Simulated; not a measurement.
# ScAlCu: one candidate of a structure search, part 3 of 3

Where does this trial cell of ScAlCu go when cell and atoms are let free?

DFT PBE, scalar-relativistic, plane waves, PAW. Earlier steps stand in the parts before.

## (5) Final relaxation

The end of the coarse run is made exact in the group found at a tolerance of 0.06 Å and reduced to its primitive cell.

input.yaml

```yaml
crystal:
  lattice:
    - [4.3105806697, 0.0, 0.0]
    - [-2.1552903348, 3.733072365, 0.0]
    - [0.0, 0.0, 9.2161363268]
  atoms:
    - { symbol: Sc, position: [0.3333333333, 0.6666666667, 0.75] }
    - { symbol: Sc, position: [0.6666666667, 0.3333333333, 0.25] }
    - { symbol: Al, position: [0.0, 0.0, 0.0] }
    - { symbol: Al, position: [0.0, 0.0, 0.5] }
    - { symbol: Cu, position: [0.0, 0.0, 0.25] }
    - { symbol: Cu, position: [0.0, 0.0, 0.75] }
basis:
  ecutwfc: 420
kpoints:
  mp_grid: { grid: [12, 12, 4] }
hamiltonian:
  xc: pbe
scf:
  occupations: { method: gaussian, width: 0.1 }
output:
  forces: true
  stress: true
  eigenvalues: true
relax:
  adjacent_minimum: "off"
  f_tol: 0.01
  max_steps: 80
  cell: { stress_tol: 0.05 }
```

The run is started by

```console
$ dft run input.yaml --threads 1 --pin off --max-ram 2560MiB --backend cpu --events-out ev --progress --plain --runs-dir out
```

Output:

```text
Warning: RAYON_NUM_THREADS=1 ignored (pool sized by the plan → 1); use --threads N
Engine: dft, aarch64-unknown-linux-gnu
Pseudopotentials: kind: paw
Pseudopotential: Sc, paw, valence charge 11, recommended cutoff 420 eV (normal), Sc.paw
Pseudopotential: Al, paw, valence charge 3, recommended cutoff 420 eV (normal), Al.paw
Pseudopotential: Cu, paw, valence charge 19, recommended cutoff 420 eV (normal), Cu.paw
Functional definition: PBE
  parameter kappa = 0.804
  parameter beta = 0.06672455060314922
  exchange = pbe_x(kappa = kappa, mu = beta*pi^2/3)
  correlation = pbe_c(beta = beta)
Crystal: 6 atoms, lattice volume = 148.303 Å³
Basis set: ecut = 420 eV, 2881 PW (Γ), exchange–correlation on 60×60×128 points (8 copies of the dense FFT grid, shifted against one another)
Bands: 40, of which v1, the nominal top of the filled ones, is band 33 counted from 1 (32 counted from 0)
Symmetry: 24 space group operations
Space group: P63/mmc (ITA 194), of the structure as read, at distance tolerance 5.3e-5 Å
k-points: 57 of 576
Non-local potential: Sc, projectors of the file, l = 0: 3, l = 1: 2, l = 2: 3, l = 3: 1
Non-local potential: Al, projectors of the file, l = 0: 2, l = 1: 2, l = 2: 1
Non-local potential: Cu, projectors of the file, l = 0: 3, l = 1: 2, l = 2: 3, l = 3: 1
PAW form: soft (Blöchl's): semilocal exchange-correlation on the pseudo side does not see the compensation charge
PAW one-centre angular grid: Sc, 590 points (default); XC on 64 Gauss nodes
PAW one-centre angular grid: Al, 110 points (default); XC on 64 Gauss nodes
PAW one-centre angular grid: Cu, 590 points (default); XC on 64 Gauss nodes
Initial density: superposition of atomic densities (neutral atoms: chi_scale 0, normalization atom), corrected by the library's trained network
Initial wavefunctions: pseudopotential atomic-orbital guess
Functional: x = pbe(κ = 0.804, μ = 0.2195149727645171), c = pbe(β = 0.06672455060314922)
SCF iter   1: F=—  HF=-18594.494811 eV  |F-HF|=—  |Δ(HF+E_count)|=         —  Δρ=6.49e-3  dr2=1.23e-1  ethr=1.77e-3  ⟨swp⟩=6.2  Hψ=9284  notcnv=0
preconditioner: auto → Kerker (q_TF=auto, 2.384 Å⁻¹)  [metal: Δε(μ)=0.029 eV  Ē_g=4.598 eV  σ=0.100 eV  W_gap=0.16  n_scr=36 (ndim 8)  ℏωp=17.8 eV  f_vac=0.000  D(μ)=5.47/eV (n_scr^D=36)]
SCF iter   2: F=—  HF=-18594.474386 eV  |F-HF|=—  |Δ(HF+E_count)|=   2.04e-2  Δρ=2.82e-3  dr2=3.11e-2  ethr=1.87e-4  ⟨swp⟩=1.1  Hψ=2747  notcnv=0  defer=7
SCF iter   3: F=—  HF=-18594.468432 eV  |F-HF|=—  |Δ(HF+E_count)|=   5.95e-3  Δρ=1.53e-3  dr2=3.71e-3  ethr=4.71e-5  ⟨swp⟩=2.2  Hψ=2952  notcnv=0  defer=9
SCF iter   4: F=—  HF=-18594.467988 eV  |F-HF|=—  |Δ(HF+E_count)|=   4.44e-4  Δρ=1.07e-3  dr2=1.33e-3  ethr=5.63e-6  ⟨swp⟩=2.0  Hψ=3158  notcnv=0  defer=7
SCF iter   5: F=—  HF=-18594.467708 eV  |F-HF|=—  |Δ(HF+E_count)|=   2.80e-4  Δρ=3.11e-4  dr2=1.93e-4  ethr=2.02e-6  ⟨swp⟩=2.0  Hψ=2786  notcnv=0  defer=7
SCF iter   6: F=—  HF=-18594.467676 eV  |F-HF|=—  |Δ(HF+E_count)|=   3.15e-5  Δρ=6.30e-5  dr2=1.07e-5  ethr=2.93e-7  ⟨swp⟩=2.0  Hψ=3252  notcnv=0  defer=7
SCF iter   7: F=—  HF=-18594.467514 eV  |F-HF|=—  |Δ(HF+E_count)|=   1.62e-4  Δρ=3.20e-5  dr2=1.48e-6  ethr=1.62e-8  ⟨swp⟩=2.0  Hψ=3377  notcnv=0  defer=11
SCF iter   8: F=—  HF=-18594.467514 eV  |F-HF|=—  |Δ(HF+E_count)|=   2.08e-7  Δρ=4.01e-6  dr2=3.85e-8  ethr=1.52e-10  ⟨swp⟩=7.4  Hψ=9616  notcnv=0
SCF iter   9: F=-18594.467514 eV  HF=-18594.467514 eV  |F-HF|=7.06e-10  |Δ(HF+E_count)|=   6.81e-9  Δρ=2.61e-6  dr2=1.02e-8  ethr=5.83e-11  ⟨swp⟩=3.2  Hψ=6350  notcnv=0
SCF 1 converged in 9 iterations: F = -18594.467514 eV  dr2 = 1.02e-8
relax step   1: F+E_penalty+E_count = -18594.46751427 eV  Δ(F+E_penalty+E_count) = +0.000e0 eV  max|allowed force component| = 5.551e-17 eV/Å  Δτ_max = 0.0000 Å  P = +0.010 GPa  Ω = 148.303 Å³  (9 SCF iters, dr2 threshold 1.00e-7 eV, accepted)
Crystal: 6 atoms, lattice volume = 148.651 Å³
Basis set: ecut = 420 eV, 2893 PW (Γ), exchange–correlation on 60×60×128 points (8 copies of the dense FFT grid, shifted against one another)
Initial density: handed on by an earlier stage of this run
Initial wavefunctions: those handed on with the density
iter 1 solved again at ethr=1.52e-6 eV; its pass at ethr=3.10e-3 eV (dr2=1.00e-3 eV) is discarded
SCF iter   1: F=—  HF=-18594.469525 eV  |F-HF|=—  |Δ(HF+E_count)|=         —  Δρ=6.89e-4  dr2=9.82e-4  ethr=1.52e-6  ⟨swp⟩=2.1  Hψ=9973  notcnv=0
preconditioner: auto → Kerker (q_TF=auto, 2.383 Å⁻¹)  [metal: Δε(μ)=0.008 eV  Ē_g=4.609 eV  σ=0.100 eV  W_gap=0.04  n_scr=36 (ndim 8)  ℏωp=17.8 eV  f_vac=0.000  D(μ)=5.66/eV (n_scr^D=36)]
SCF iter   2: F=—  HF=-18594.469409 eV  |F-HF|=—  |Δ(HF+E_count)|=   1.16e-4  Δρ=2.31e-4  dr2=1.30e-4  ethr=1.49e-6  ⟨swp⟩=2.0  Hψ=2991  notcnv=0
SCF iter   3: F=—  HF=-18594.469214 eV  |F-HF|=—  |Δ(HF+E_count)|=   1.95e-4  Δρ=1.78e-4  dr2=6.78e-5  ethr=1.97e-7  ⟨swp⟩=2.0  Hψ=3240  notcnv=0
SCF iter   4: F=—  HF=-18594.469205 eV  |F-HF|=—  |Δ(HF+E_count)|=   9.91e-6  Δρ=5.36e-5  dr2=5.33e-6  ethr=1.03e-7  ⟨swp⟩=2.0  Hψ=3041  notcnv=0
iter 5 did not close the SCF: its close was put off for the readings that it lacked (scf_convergence_deferred on its scf_iter line)
SCF iter   5: F=-18594.469204 eV  HF=-18594.469204 eV  |F-HF|=1.67e-7  |Δ(HF+E_count)|=   5.50e-7  Δρ=1.42e-5  dr2=4.26e-7  ethr=8.07e-9  ⟨swp⟩=2.0  Hψ=3260  notcnv=0
SCF iter   6: F=-18594.469204 eV  HF=-18594.469204 eV  |F-HF|=6.32e-9  |Δ(HF+E_count)|=   3.78e-9  Δρ=6.23e-6  dr2=7.80e-8  ethr=6.45e-10  ⟨swp⟩=2.3  Hψ=7548  notcnv=0
SCF 2 converged in 6 iterations: F = -18594.469204 eV  dr2 = 7.80e-8
relax step   2: F+E_penalty+E_count = -18594.46920400 eV  Δ(F+E_penalty+E_count) = -1.690e-3 eV  max|allowed force component| = 9.252e-17 eV/Å  Δτ_max = 0.0000 Å  P = -0.024 GPa  Ω = 148.651 Å³  energy of the carried Pulay correction = -4.923e-5 eV  (6 SCF iters, dr2 threshold 6.00e-7 eV, accepted)
Crystal: 6 atoms, lattice volume = 148.736 Å³
Basis set: ecut = 420 eV, 2941 PW (Γ), exchange–correlation on 60×60×128 points (8 copies of the dense FFT grid, shifted against one another)
iter 1 solved again at ethr=4.26e-7 eV; its pass at ethr=3.10e-3 eV (dr2=2.81e-4 eV) is discarded
SCF iter   1: F=—  HF=-18594.469884 eV  |F-HF|=—  |Δ(HF+E_count)|=         —  Δρ=3.15e-4  dr2=3.05e-4  ethr=4.26e-7  ⟨swp⟩=2.1  Hψ=10045  notcnv=0
preconditioner: auto → Kerker (q_TF=auto, 2.383 Å⁻¹)  [metal: Δε(μ)=0.005 eV  Ē_g=4.599 eV  σ=0.100 eV  W_gap=0.03  n_scr=36 (ndim 8)  ℏωp=17.8 eV  f_vac=0.000  D(μ)=5.71/eV (n_scr^D=36)]
SCF iter   2: F=—  HF=-18594.469843 eV  |F-HF|=—  |Δ(HF+E_count)|=   4.08e-5  Δρ=1.46e-4  dr2=7.26e-5  ethr=4.26e-7  ⟨swp⟩=2.0  Hψ=2526  notcnv=0
SCF iter   3: F=—  HF=-18594.469672 eV  |F-HF|=—  |Δ(HF+E_count)|=   1.71e-4  Δρ=1.13e-4  dr2=1.92e-5  ethr=1.10e-7  ⟨swp⟩=2.0  Hψ=3265  notcnv=0
SCF iter   4: F=—  HF=-18594.469669 eV  |F-HF|=—  |Δ(HF+E_count)|=   3.04e-6  Δρ=4.40e-5  dr2=3.23e-6  ethr=2.90e-8  ⟨swp⟩=2.0  Hψ=2958  notcnv=0
SCF iter   5: F=—  HF=-18594.469669 eV  |F-HF|=—  |Δ(HF+E_count)|=   5.37e-7  Δρ=1.32e-5  dr2=4.13e-7  ethr=4.90e-9  ⟨swp⟩=2.0  Hψ=3210  notcnv=0
SCF iter   6: F=-18594.469669 eV  HF=-18594.469669 eV  |F-HF|=1.56e-9  |Δ(HF+E_count)|=   3.25e-8  Δρ=2.80e-6  dr2=1.76e-8  ethr=4.08e-10  ⟨swp⟩=4.1  Hψ=7070  notcnv=0
SCF 3 converged in 6 iterations: F = -18594.469669 eV  dr2 = 1.76e-8
relax step   3: F+E_penalty+E_count = -18594.46966863 eV  Δ(F+E_penalty+E_count) = -4.646e-4 eV  max|allowed force component| = 3.701e-17 eV/Å  Δτ_max = 0.0000 Å  P = +0.022 GPa  Ω = 148.736 Å³  energy of the carried Pulay correction = -4.809e-5 eV  (6 SCF iters, dr2 threshold 2.69e-7 eV, accepted)
Initial wavefunctions: pseudopotential atomic-orbital guess (no wavefunctions were taken with the density)
iter 1 solved again at ethr=3.18e-7 eV; its pass at ethr=3.10e-3 eV (dr2=2.10e-4 eV) is discarded
SCF iter   1: F=—  HF=-18594.469659 eV  |F-HF|=—  |Δ(HF+E_count)|=         —  Δρ=1.13e-4  dr2=4.41e-7  ethr=3.18e-7  ⟨swp⟩=3.0  Hψ=14949  notcnv=0
preconditioner: auto → Kerker (q_TF=auto, 2.383 Å⁻¹)  [metal: Δε(μ)=0.010 eV  Ē_g=4.596 eV  σ=0.100 eV  W_gap=0.05  n_scr=36 (ndim 8)  ℏωp=17.8 eV  f_vac=0.000  D(μ)=5.70/eV (n_scr^D=36)]
SCF iter   2: F=—  HF=-18594.469668 eV  |F-HF|=—  |Δ(HF+E_count)|=   8.52e-6  Δρ=5.74e-5  dr2=1.21e-7  ethr=6.69e-10  ⟨swp⟩=2.0  Hψ=3775  notcnv=0
SCF iter   3: F=—  HF=-18594.469726 eV  |F-HF|=—  |Δ(HF+E_count)|=   5.83e-5  Δρ=6.03e-6  dr2=2.47e-8  ethr=1.83e-10  ⟨swp⟩=2.0  Hψ=3118  notcnv=0
SCF iter   4: F=—  HF=-18594.469726 eV  |F-HF|=—  |Δ(HF+E_count)|=   1.32e-7  Δρ=9.88e-7  dr2=1.81e-9  ethr=3.74e-11  ⟨swp⟩=2.1  Hψ=3026  notcnv=0
SCF iter   5: F=—  HF=-18594.469726 eV  |F-HF|=—  |Δ(HF+E_count)|=   1.37e-9  Δρ=6.18e-7  dr2=7.35e-10  ethr=2.75e-12  ⟨swp⟩=2.0  Hψ=2793  notcnv=0
SCF iter   6: F=-18594.469726 eV  HF=-18594.469726 eV  |F-HF|=2.91e-11  |Δ(HF+E_count)|=   2.31e-9  Δρ=1.29e-7  dr2=2.32e-11  ethr=1.00e-12  ⟨swp⟩=3.0  Hψ=8984  notcnv=0
SCF 4 converged in 6 iterations: F = -18594.469726 eV  dr2 = 2.32e-11
relax step   4: F+E_penalty+E_count = -18594.46972595 eV  Δ(F+E_penalty+E_count) = -5.732e-5 eV  max|allowed force component| = 8.327e-17 eV/Å  Δτ_max = 0.0000 Å  P = +0.022 GPa  Ω = 148.736 Å³  stress off target by 3.53e-2 GPa  SCF on the basis re-selected at this cell (its energy is not comparable with the rows above)  (6 SCF iters)
basis re-selected at this cell: Δ(F+E_penalty+E_count) = -5.732e-5 eV, ΔP = -0.000 GPa vs the last step (what re-selecting the basis moved, of the pressure what is left beyond the Pulay correction that the steps carried, after the strain that the cell walked since its last selection, with what the two solves' SCF thresholds leave and, on support functions, any second-order correction that the steps lacked; it is no measure of the basis error at this ecutwfc). This SCF's stress stands 3.53e-2 GPa from its target on what of the cell is left free (relax.cell.stress_tol is 5.00e-2 GPa) and its largest allowed force component is 8.33e-17 eV/Å (relax.f_tol is 1.00e-2 eV/Å): within both
SCF converged after 6 iterations
Free energy (F): -18594.469726 eV
Harris-Foulkes:  -18594.469726 eV  (|F-HF|=2.91e-11)
Internal energy: -18594.441208 eV  (E = F + TS)
E sigma→0 (E₀):  -18594.455467 eV
Entropy (-TS):   -0.028518 eV (-4.753 meV/atom)
Fermi energy:    6.621878 eV
--- Per-component energies (eV) ---
  E_band       = -1542.776370
  E_kinetic    = 1160.240823
  E_local      = -15260.649364  (includes V_loc(G=0)·N_el)
  E_nonlocal   = 952.259423
  E_hartree    = 6634.752523
  E_xc         = -463.663992
  E_vxc        = -542.459984  (∫ρ·V_xc dr)
  E_paw        = -6159.416806  (= ΣΔE_a)
  E_vpaw       = -1121.672608  (= ΣTr[D̂ρ^β])
  E_aug_tail   = 0.000620  (compensation charges beyond the density's cutoff)
  E_ewald      = -5457.964434
  E_smearing   = -0.028518  (= −TS)
  E_closure    = 0.000000  (closes the sum)
  Σ components = -18594.469726   (vs F -18594.469726, Δ=0.00e0)
--- Forces (eV/Å), atoms counted from 1 ---
  atom   1  Sc    -0.00000000    -0.00000000     0.00000000
  atom   2  Sc     0.00000000     0.00000000     0.00000000
  atom   3  Al     0.00000000     0.00000000     0.00000000
  atom   4  Al     0.00000000     0.00000000     0.00000000
  atom   5  Cu     0.00000000     0.00000000     0.00000000
  atom   6  Cu    -0.00000000    -0.00000000     0.00000000
  max |Σ_I F_I| component: 5.55e-17 eV/Å
--- Stress (GPa, compression-positive) ---
        0.015143       0.000000       0.000000
        0.000000       0.015143       0.000000
        0.000000       0.000000       0.035295
  P = ⅓ Tr σ = 0.0219 GPa (0.219 kbar)
--- Band table (eV; the first three rows and the last of 57) ---
  k-point 0: bands = ["-107.2416", "-107.2415", "-64.6337", "-64.6334", "-64.5763", "-64.5763", "-64.5763", "-64.5763", "-43.6517", "-43.6517", "-22.4085", "-22.4067", "-22.2038", "-22.2038", "-22.2037", "-22.2037", "-0.6514", "1.1493", "1.3108", "2.2026", "2.2551", "2.5114", "2.5114", "2.5807", "2.5807", "2.7145", "2.7145", "2.7224", "2.7224", "5.8644", "6.0761", "6.3094", "6.3094", "6.6638", "6.6638", "7.8825", "7.8825", "7.9404", "7.9404", "7.9857"]
  k-point 1: bands = ["-107.2416", "-107.2415", "-64.6337", "-64.6335", "-64.5763", "-64.5763", "-64.5763", "-64.5763", "-43.6517", "-43.6517", "-22.4082", "-22.4069", "-22.2038", "-22.2038", "-22.2037", "-22.2037", "-0.5305", "0.4190", "2.1515", "2.2073", "2.3376", "2.5212", "2.5212", "2.5702", "2.5702", "2.7157", "2.7157", "2.7213", "2.7213", "4.7054", "6.3555", "6.3555", "6.6042", "6.6042", "6.9872", "7.8918", "7.9034", "7.9034", "7.9480", "7.9480"]
  k-point 2: bands = ["-107.2415", "-107.2415", "-64.6336", "-64.6336", "-64.5763", "-64.5763", "-64.5763", "-64.5763", "-43.6517", "-43.6517", "-22.4076", "-22.4076", "-22.2037", "-22.2037", "-22.2037", "-22.2037", "-0.1707", "-0.1707", "2.2168", "2.2168", "2.5453", "2.5453", "2.5453", "2.5453", "2.7185", "2.7185", "2.7185", "2.7185", "3.4311", "3.4311", "6.4732", "6.4732", "6.4732", "6.4732", "7.5917", "7.5917", "7.9397", "7.9397", "7.9397", "7.9397"]
  k-point 56: bands = ["-107.2415", "-107.2415", "-64.6336", "-64.6336", "-64.5764", "-64.5764", "-64.5763", "-64.5763", "-43.6501", "-43.6501", "-22.4059", "-22.4059", "-22.2173", "-22.2173", "-22.2111", "-22.2111", "1.0209", "1.0209", "2.3578", "2.3578", "2.3734", "2.3734", "2.5159", "2.5159", "2.6202", "2.6202", "2.7833", "2.7833", "4.3597", "4.3597", "5.1851", "5.1851", "5.4764", "5.4764", "7.3991", "7.3991", "7.9563", "7.9563", "8.4029", "8.4029"]
--- Relaxed structure (3 steps of the walk, 3 accepted, 1 SCFs on fresh bases) ---
  F+E_penalty+E_count = -18594.46972595 eV   max|allowed force component| = 8.327e-17 eV/Å   (the final SCF, on the basis selected at the relaxed cell)
  cell:  # Å, volume = 148.7363 Å³
    - [4.325537311941971, -2.8967664494335096e-11, -2.8240758084443964e-31]
    - [-2.1627686559458987, 3.7460251971736844, 3.6925882963304263e-20]
    - [6.706599098661477e-33, 9.116190046719174e-20, 9.1792319467291]
  atoms:
    - { symbol: Sc, position: [0.3333333333333335, 0.666666666666667, 0.75] }
    - { symbol: Sc, position: [0.6666666666666669, 0.33333333333333337, 0.24999999999999997] }
    - { symbol: Al, position: [-1.086316639288968e-34, -2.9234908812572264e-34, -6.965789408542561e-36] }
    - { symbol: Al, position: [-1.1435209044799213e-34, -2.9340338996524296e-34, 0.49999999999999994] }
    - { symbol: Cu, position: [-4.111409041436033e-34, 3.4380858772850265e-34, 0.24999999999999997] }
    - { symbol: Cu, position: [6.43982825154482e-34, 3.069450848867157e-34, 0.75] }
```

Wall time 1.9 min (1 thread of Arm Neoverse V1, shared host); peak memory 0.55 GiB.

The steps of the relaxation:

```
step  energy from step 1 (eV/cell)  largest force component (eV/Å)  pressure (GPa)  volume (Å³)
   1                        0.0000                          0.0000            0.01       148.30
   2                       -0.0017                          0.0000           -0.02       148.65
   3                       -0.0022                          0.0000            0.02       148.74
   4                       -0.0022                          0.0000            0.02       148.74
```

Step 1 is the start. Step 4 repeats the geometry before it on a plane-wave basis chosen anew for that cell, so its energy need not be comparable with the rows above.

|  | before | after | change |
| --- | --- | --- | --- |
| a (Å) | 4.311 | 4.326 | +0.3 % |
| b (Å) | 4.311 | 4.326 | +0.3 % |
| c (Å) | 9.216 | 9.179 | -0.4 % |
| volume (Å³/atom) | 24.72 | 24.79 | +0.3 % |
| shortest distance (Å) | 2.304 | 2.295 | -0.4 % |
| space group (0.01 Å) | P6_3/mmc | P6_3/mmc | same |

Forces and stress were held to the start's 24 operations: a distortion of lower symmetry was not tested.

## (6) What came out

The summary covers parts 1 to 3. Changes of volume or cell count from the first structure of part 1.

| quantity | value |
| --- | --- |
| symmetry at the end (tolerance 0.05 Å) | space group P6_3/mmc (No. 194) |
| conventional cell | a = 4.326 Å, b = 4.326 Å, c = 9.179 Å, α = 90.00°, β = 90.00°, γ = 120.00° |
| volume | 24.79 Å³/atom |
| energy over the elements | +0.42 eV/atom |
| gap on the mesh | none (metal) |

What this shows: The space group P6_3/mmc (No. 194) is kept, and the volume per atom grows by 59.0 % from the first guess. The formation energy is positive, so the separate elements lie lower. No finished test with a distortion of lower symmetry is shown, so the end may be a saddle point. Other magnetic orders were not searched.
